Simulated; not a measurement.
# YScO3: the cost of one run

Method: DFT PBE, scalar-relativistic, plane waves, PAW.

**1. The system as given**

It takes space group P3m1 (No. 156, trigonal). Conventional cell: a = 3.688 Å, b = 3.688 Å, c = 5.892 Å, α = 90.00°, β = 90.00°, γ = 120.00°. Y (site symmetry 3m) is surrounded by 7 O at 2.22 to 2.59 Å. Around Sc (site symmetry 3m) lie 7 O at 2.22 to 2.59 Å. O (site symmetry 3m) has 3 Sc at 2.22 Å and 1 Y at 2.34 Å as nearest neighbours. O (site symmetry 3m) has 3 Y at 2.22 Å and 1 Sc at 2.34 Å as nearest neighbours. O (site symmetry 3m) has 3 Y at 2.59 Å and 3 Sc at 2.59 Å as nearest neighbours.

As a file:

```xyz
5
Lattice="3.6877 0.0000 0.0000 -1.8438 3.1936 0.0000 0.0000 0.0000 5.8922" Properties=species:S:1:pos:R:3 pbc="T T T"
Y     1.8438    1.0645    4.4246
Sc    0.0000    2.1291    1.4676
O     1.8438    1.0645    2.0815
O     0.0000    2.1291    3.8107
O     0.0000    0.0000    0.0000
```

The start is an ordering of an alloy on its end members' structure types: elements ordered on the sites of the Y2O3 type, Y/Sc on Y (P3m1, No. 156).

**2. A first look at the guess**

The input, input.yaml:

```yaml
crystal:
  lattice:
    - [3.68769235, 0.0, 0.0]
    - [-1.84384617, 3.19363525, 0.0]
    - [0.0, 0.0, 5.89223421]
  atoms:
    - { symbol: "Y", position: [0.66666667, 0.33333333, 0.75092733] }
    - { symbol: Sc, position: [0.33333333, 0.66666667, 0.24907267] }
    - { symbol: O, position: [0.66666667, 0.33333333, 0.35326445] }
    - { symbol: O, position: [0.33333333, 0.66666667, 0.64673555] }
    - { symbol: O, position: [0.0, 0.0, 0.0] }
basis:
  ecutwfc: 420
kpoints:
  mp_grid: { grid: [6, 6, 4] }
hamiltonian:
  xc: pbe
scf:
  occupations: { method: gaussian, width: 0.1 }
  lower_state_search: "off"
output:
  forces: true
  stress: true
  eigenvalues: true
```

Run with:

```sh
$ dft run input.yaml --threads 1 --pin off --max-ram 2560MiB --backend cpu --events-out ev --progress --plain --runs-dir out
```

What time and memory should one allow on 1 thread of AMD EPYC 7R43 (Zen 3), shared host?

About 4.2 s, with a peak of 0.42 GiB.
